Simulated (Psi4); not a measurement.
# CH4F2Si (SMILES C[SiH](F)F) at BHLYP/cc-pVDZ, part 2 of 2

Psi4 1.11. The steps go on from the part before.

## Step 3: The triplet: energy and forces at UBHLYP/cc-pVDZ

File ch4f2si.xyz:

```xyz
8
CH4F2Si
C     -0.387100     0.881700    -0.174700
Si     0.329300    -0.775200     0.180600
F      1.916300    -0.678300     0.226700
F     -0.035400    -1.783900    -0.994000
H     -0.013400     1.269000    -1.125400
H     -0.122700     1.591000     0.613300
H     -1.476800     0.824400    -0.231400
H     -0.118100    -1.385700     1.449000
```

File calc.py:

```python
import psi4

psi4.set_memory('2200 MB')
psi4.set_num_threads(1)
psi4.core.set_output_file('output.dat', False)

with open('ch4f2si.xyz') as f:
    atoms = ''.join(f.readlines()[2:])
m = psi4.geometry('0 3\n' + atoms + 'symmetry c1\nno_reorient\nno_com')

options = {'reference': 'uks', 'puream': True, 'e_convergence': 1e-09, 'd_convergence': 1e-08, 'scf_type': 'pk', 'dft_radial_points': 99, 'dft_spherical_points': 590, 'maxiter': 100}
psi4.set_options(options)

energy_value, wavefunction = psi4.gradient("bhhlyp/cc-pVDZ", return_wfn=True)
psi4.oeprop(wavefunction, "DIPOLE", "WIBERG_LOWDIN_INDICES", "MAYER_INDICES", title="BHHLYP")
print('gradient / Eh bohr^-1')
print(energy_value.np.round(6))
print(f'energy = {wavefunction.energy():.10f} Eh')
```

The run is started by

```sh
$ python calc.py
```

output.dat:

```text
gradient() will perform analytic gradient computation.

   => Loading Basis Set <=

    Name: CC-PVDZ
    Role: ORBITAL
    Keyword: BASIS

         ---------------------------------------------------------
                                   SCF
                              UKS Reference
                        1 Threads,   2098 MiB Core
         ---------------------------------------------------------

  ==> Geometry <==

    Molecular point group: c1
    Full point group: C1

    Geometry (in Angstrom), charge = 0, multiplicity = 3:

       Center              X                  Y                   Z               Mass
    ------------   -----------------  -----------------  -----------------  -----------------
         C           -0.387100000000     0.881700000000    -0.174700000000    12.000000000000
         SI           0.329300000000    -0.775200000000     0.180600000000    27.976926534650
         F            1.916300000000    -0.678300000000     0.226700000000    18.998403162730
[... 4 lines of this table left out ...]
         H           -0.118100000000    -1.385700000000     1.449000000000     1.007825032230

  Running in c1 symmetry.

  Rotational constants: A =      0.22533  B =      0.12015  C =      0.08755 [cm^-1]
  Rotational constants: A =   6755.23959  B =   3601.97329  C =   2624.62918 [MHz]
  Nuclear repulsion =  183.047944540804394

  Charge       = 0
  Multiplicity = 3
  Electrons    = 42
  Nalpha       = 22
  Nbeta        = 20

  ==> Algorithm <==

  SCF Algorithm Type is PK.
  DIIS enabled.
  MOM disabled.
  Fractional occupation disabled.
  Guess Type is SAD.
  Energy threshold   = 1.00e-09
  Density threshold  = 1.00e-08
  Integral threshold = 1.00e-12

  ==> Primary Basis <==

  Basis Set: CC-PVDZ
    Blend: CC-PVDZ
    Number of shells: 38
    Number of basis functions: 80
    Number of Cartesian functions: 84
    Spherical Harmonics?: true
    Max angular momentum: 2

  ==> DFT Potential <==

   => LibXC <=

    Version 7.1.2

   => Composite Functional: BHANDHLYP <=

    BHandHLYP Hyb-GGA Exchange-Correlation Functional

    Defined through Gaussian implementation.

    Deriv               =              1
    GGA                 =           TRUE
    Meta                =          FALSE

    Exchange Hybrid     =           TRUE
    MP2 Hybrid          =          FALSE

   => Exchange Functionals <=

    0.5000         Becke 88

   => Exact (HF) Exchange <=

    0.5000               HF

   => Correlation Functionals <=

    1.0000   Lee, Yang & Parr

   => LibXC Density Thresholds  <==

    XC_HYB_GGA_XC_BHANDHLYP:  1.00E-15

   => Molecular Quadrature <=

    Radial Scheme          =       TREUTLER
    Pruning Scheme         =           NONE
    Nuclear Scheme         =       TREUTLER

    Blocking Scheme        =         OCTREE
    BS radius alpha        =              1
    Pruning alpha          =              1
    Radial Points          =             99
    Spherical Points       =            590
    Total Points           =         444260
    Total Blocks           =           3204
    Max Points             =            256
    Max Functions          =             80
    Weights Tolerance      =       1.00E-15

  ==> Integral Setup <==

  Using in-core PK algorithm.
   Calculation information:
      Number of atoms:                   8
      Number of AO shells:              38
      Number of primitives:            136
      Number of atomic orbitals:        84
      Number of basis functions:        80

      Integral cutoff                 1.00e-12
      Number of threads:                 1

  Performing in-core PK
  Using 10500840 doubles for integral storage.
  We computed 268441 shell quartets total.
  Whereas there are 274911 unique shell quartets.

  ==> DiskJK: Disk-Based J/K Matrices <==

    J tasked:                  Yes
    K tasked:                  Yes
    wK tasked:                  No
    Memory [MiB]:              736
    Schwarz Cutoff:          1E-12

  Cached 100.0% of DFT collocation blocks in 0.818 [GiB].

  Minimum eigenvalue in the overlap matrix is 1.3419810808E-02.
  Reciprocal condition number of the overlap matrix is 2.6605192019E-03.
    Using symmetric orthogonalization.

  ==> Pre-Iterations <==

  SCF Guess: Superposition of Atomic Densities via on-the-fly atomic UHF (no occupation information).

   -------------------------
    Irrep   Nso     Nmo
   -------------------------
     A         80      80
   -------------------------
    Total      80      80
   -------------------------

  ==> Iterations <==

                        Total Energy        Delta E     RMS |[F,P]|

   @UKS iter SAD:  -529.02550225934647   -5.29026e+02   0.00000e+00
   @UKS iter   1:  -529.20373398595666   -1.78232e-01   7.65658e-03 DIIS/ADIIS
   @UKS iter   2:  -529.19373319881925    1.00008e-02   8.02121e-03 DIIS/ADIIS
   @UKS iter   3:  -529.38042675430393   -1.86694e-01   4.13658e-04 DIIS/ADIIS
   @UKS iter   4:  -529.38144054679503   -1.01379e-03   2.46848e-04 DIIS/ADIIS
   @UKS iter   5:  -529.38174498817455   -3.04441e-04   1.47460e-04 DIIS/ADIIS
   @UKS iter   6:  -529.38186898558479   -1.23997e-04   5.77993e-05 DIIS
   @UKS iter   7:  -529.38196433227893   -9.53467e-05   3.96578e-05 DIIS
   @UKS iter   8:  -529.38201071442154   -4.63821e-05   2.33170e-05 DIIS
   @UKS iter   9:  -529.38202994630308   -1.92319e-05   9.50357e-06 DIIS
   @UKS iter  10:  -529.38203363563912   -3.68934e-06   3.11837e-06 DIIS
   @UKS iter  11:  -529.38203394646337   -3.10824e-07   2.24202e-06 DIIS
   @UKS iter  12:  -529.38203400556074   -5.90974e-08   6.64977e-07 DIIS
   @UKS iter  13:  -529.38203401462852   -9.06778e-09   1.53083e-07 DIIS
   @UKS iter  14:  -529.38203401497503   -3.46517e-10   6.45499e-08 DIIS
   @UKS iter  15:  -529.38203401504063   -6.55973e-11   4.92503e-08 DIIS
   @UKS iter  16:  -529.38203401510930   -6.86668e-11   2.85035e-08 DIIS
   @UKS iter  17:  -529.38203401516034   -5.10454e-11   2.43068e-08 DIIS
   @UKS iter  18:  -529.38203401521400   -5.36602e-11   2.27375e-08 DIIS
   @UKS iter  19:  -529.38203401532076   -1.06752e-10   1.86878e-08 DIIS
   @UKS iter  20:  -529.38203401550595   -1.85196e-10   8.70618e-09 DIIS
  Energy and wave function converged.
[... 8 lines left out ...]
   @Spin Contamination Metric:   7.506364418E-03
   @S^2 Expected:                2.000000000E+00
   @S^2 Observed:                2.007506364E+00
   @S   Expected:                1.000000000E+00
   @S   Observed:                1.000000000E+00
[... 42 lines left out ...]
    Final Occupation by Irrep:
[... 6 lines left out ...]
  @UKS Final Energy:  -529.38203401550595
[... 3 lines left out ...]
    Nuclear Repulsion Energy =            183.0479445408043944
    One-Electron Energy =               -1097.4194831763202274
    Two-Electron Energy =                 410.1745611903172062
    DFT Exchange-Correlation Energy =     -25.1850565703072995
    Empirical Dispersion Energy =           0.0000000000000000
    VV10 Nonlocal Energy =                  0.0000000000000000
    Total Energy =                       -529.3820340155059512
[... 23 lines left out ...]
 Dipole X            :        -33.8154121           33.0412944           -0.7741177
 Dipole Y            :         49.1345155          -48.0438301            1.0906854
 Dipole Z            :          9.1688626           -8.9195073            0.2493553
[... 96 lines left out ...]
    Weights Tolerance      =       1.00E-15
[... 10 lines left out ...]
	total time  =         21 seconds =       0.35 minutes

Properties will be evaluated at   0.000000,   0.000000,   0.000000 [a0]

Properties computed using the BHHLYP density matrix

 Multipole Moments:

 ------------------------------------------------------------------------------------
     Multipole            Electronic (a.u.)      Nuclear  (a.u.)        Total (a.u.)
 ------------------------------------------------------------------------------------

 L = 1.  Multiply by 2.5417464519 to convert [e a0] to [Debye]
 Dipole X            :        -33.8154121           33.0412944           -0.7741177
 Dipole Y            :         49.1345155          -48.0438301            1.0906854
 Dipole Z            :          9.1688626           -8.9195073            0.2493553
 Magnitude           :                                                    1.3605260

 ------------------------------------------------------------------------------------

  Mayer Bond Indices:

  Total Bond Index:
  Irrep: 1 Size: 8 x 8

                 1                   2                   3                   4                   5

    1     0.00000000000000     0.84656774906330     0.02339812731245     0.02339661163464     0.94089896204268
    2     0.84656774906330     0.00000000000000     1.06393137036766     1.06394816017506     0.02968583378024
    3     0.02339812731245     1.06393137036766     0.00000000000000     0.02501050936055     0.00337918652908
[... 4 lines of this table left out ...]
    8     0.10404399669748     0.74175643189588     0.00693288643430     0.00694563230981     0.00565037231778

                 6                   7                   8

    1     0.94800693537432     0.94809468055037     0.10404399669748
    2     0.00905362086716     0.00922612774633     0.74175643189588
    3     0.00198279740066     0.00182066957614     0.00693288643430
[... 4 lines of this table left out ...]
    8     0.00427076619321     0.00425980476329     0.00000000000000

  Alpha Contribution:
  Irrep: 1 Size: 8 x 8

                 1                   2                   3                   4                   5

    1     0.00000000000000     0.53422232834563     0.00358065401026     0.00356631645237     0.47976606553123
    2     0.53422232834563     0.00000000000000     0.45194221843623     0.45192795692117     0.01177247291192
    3     0.00358065401026     0.45194221843623     0.00000000000000     0.00710892568048     0.00011561171580
[... 4 lines of this table left out ...]
    8     0.00160844112153     0.46951143443712     0.00197330454149     0.00197275616588     0.00203862485254

                 6                   7                   8

    1     0.47996669267935     0.48001172554561     0.00160844112153
    2    -0.00175912770897    -0.00158077110948     0.46951143443712
    3     0.00024023968455     0.00075361675156     0.00197330454149
[... 4 lines of this table left out ...]
    8    -0.00023770795841    -0.00024288081810     0.00000000000000

  Beta Contribution:
  Irrep: 1 Size: 8 x 8

                 1                   2                   3                   4                   5

    1     0.00000000000000     0.31234542071767     0.01981747330219     0.01983029518227     0.46113289651146
    2     0.31234542071767     0.00000000000000     0.61198915193143     0.61202020325389     0.01791336086832
    3     0.01981747330219     0.61198915193143     0.00000000000000     0.01790158368008     0.00326357481328
[... 4 lines of this table left out ...]
    8     0.10243555557595     0.27224499745876     0.00495958189281     0.00497287614393     0.00361174746524

                 6                   7                   8

    1     0.46804024269497     0.46808295500476     0.10243555557595
    2     0.01081274857613     0.01080689885581     0.27224499745876
    3     0.00174255771611     0.00106705282457     0.00495958189281
[... 4 lines of this table left out ...]
    8     0.00450847415162     0.00450268558139     0.00000000000000

  Atomic Valences:

 #  #
 Irrep: 1
      1:    3.834407062675242
      2:    3.764169293895632
      3:    1.126455546980842
      4:    1.126475468037123
      5:    0.978091907655405
      6:    0.954556354197927
      7:    0.954859264701145
      8:    0.873859890611758

  Wiberg Bond Indices using Orthogonal Lowdin Orbitals:

  Total Bond Index:
  Irrep: 1 Size: 8 x 8

                 1                   2                   3                   4                   5

    1     0.00000000000000     0.97378878208936     0.04919299988480     0.04920892416609     0.93103260816351
    2     0.97378878208936     0.00000000000000     1.44808606409027     1.44810132650742     0.07518210629411
    3     0.04919299988480     1.44808606409027     0.00000000000000     0.04298906191886     0.00617117764206
[... 4 lines of this table left out ...]
    8     0.13115064851964     0.78745415892582     0.03004838523399     0.03006499366191     0.00590655288450

                 6                   7                   8

    1     0.94447141714394     0.94449550747243     0.13115064851964
    2     0.07883852891969     0.07877172235161     0.78745415892582
    3     0.00515243554016     0.00348499270729     0.03004838523399
[... 4 lines of this table left out ...]
    8     0.00658005222217     0.00657161889105     0.00000000000000

  Alpha Contribution:
  Irrep: 1 Size: 8 x 8

                 1                   2                   3                   4                   5

    1     0.00000000000000     0.60141820860353     0.01374052159136     0.01374684019306     0.48082245089829
    2     0.60141820860353     0.00000000000000     0.67927487419763     0.67927881549571     0.03230632888230
    3     0.01374052159136     0.67927487419763     0.00000000000000     0.01578474549796     0.00111306143352
[... 4 lines of this table left out ...]
    8     0.01390013548673     0.52135346983202     0.01048686358551     0.01049412707785     0.00267561104997

                 6                   7                   8

    1     0.48452065988547     0.48450172001787     0.01390013548673
    2     0.04193916301421     0.04188416067932     0.52135346983202
    3     0.00247582085564     0.00162603566340     0.01048686358551
[... 4 lines of this table left out ...]
    8     0.00179220186645     0.00178505481629     0.00000000000000

  Beta Contribution:
  Irrep: 1 Size: 8 x 8

                 1                   2                   3                   4                   5

    1     0.00000000000000     0.37237057348584     0.03545247829343     0.03546208397303     0.45021015726522
    2     0.37237057348584     0.00000000000000     0.76881118989264     0.76882251101171     0.04287577741181
    3     0.03545247829343     0.76881118989264     0.00000000000000     0.02720431642090     0.00505811620853
[... 4 lines of this table left out ...]
    8     0.11725051303291     0.26610068909380     0.01956152164848     0.01957086658405     0.00323094183453

                 6                   7                   8

    1     0.45995075725847     0.45999378745456     0.11725051303291
    2     0.03689936590548     0.03688756167229     0.26610068909380
    3     0.00267661468453     0.00185895704389     0.01956152164848
[... 4 lines of this table left out ...]
    8     0.00478785035571     0.00478656407476     0.00000000000000

  Atomic Valences:

 #  #
 Irrep: 1
      1:    4.023340887439773
      2:    4.890222689178285
      3:    1.585125117017427
      4:    1.585174056166218
      5:    1.096828372709068
      6:    1.111485877303020
      7:    1.111440268866309
      8:    0.997776410339077
```

On the terminal:

```text
gradient / Eh bohr^-1
[[ 0.043421 -0.067298 -0.008494]
 [ 0.023706  0.007633 -0.044889]
 [-0.049517  0.01408   0.02467 ]
 [-0.019005  0.031358  0.043754]
 [-0.011267  0.015515  0.004002]
 [-0.003075 -0.000357 -0.001782]
 [ 0.002044  0.002575  0.001385]
 [ 0.013687 -0.003542 -0.018606]]
energy = -529.3820340155 Eh
```

Wall time 66 s (1 thread of Intel Xeon Platinum 8259CL at 2.50GHz (Skylake/Cascade Lake), shared host); peak memory 1.2 GiB.

## Step 4: Summary of results

What follows sums up all 2 parts.

Level: BHLYP/cc-pVDZ.

```
                                        quantity          value
                           singlet: total energy  -529.72269 Eh
                          singlet: dipole moment         2.31 D
                            singlet: HOMO energy      -10.68 eV
                            singlet: LUMO energy        2.57 eV
                          singlet: HOMO–LUMO gap       13.25 eV
                           triplet: total energy  -529.38203 Eh
                          triplet: dipole moment         3.46 D
     triplet: HOMO energy (highest over α and β)       -1.38 eV
                                   triplet: ⟨S²⟩          2.008
               triplet: largest force on an atom     4.142 eV/Å
vertical energy of the triplet above the singlet       9.270 eV
```

At this shape the triplet lies 9.27 eV (894 kJ/mol) above the singlet. Mulliken charges (singlet) run from -0.35 on F4 to +0.91 on Si2.
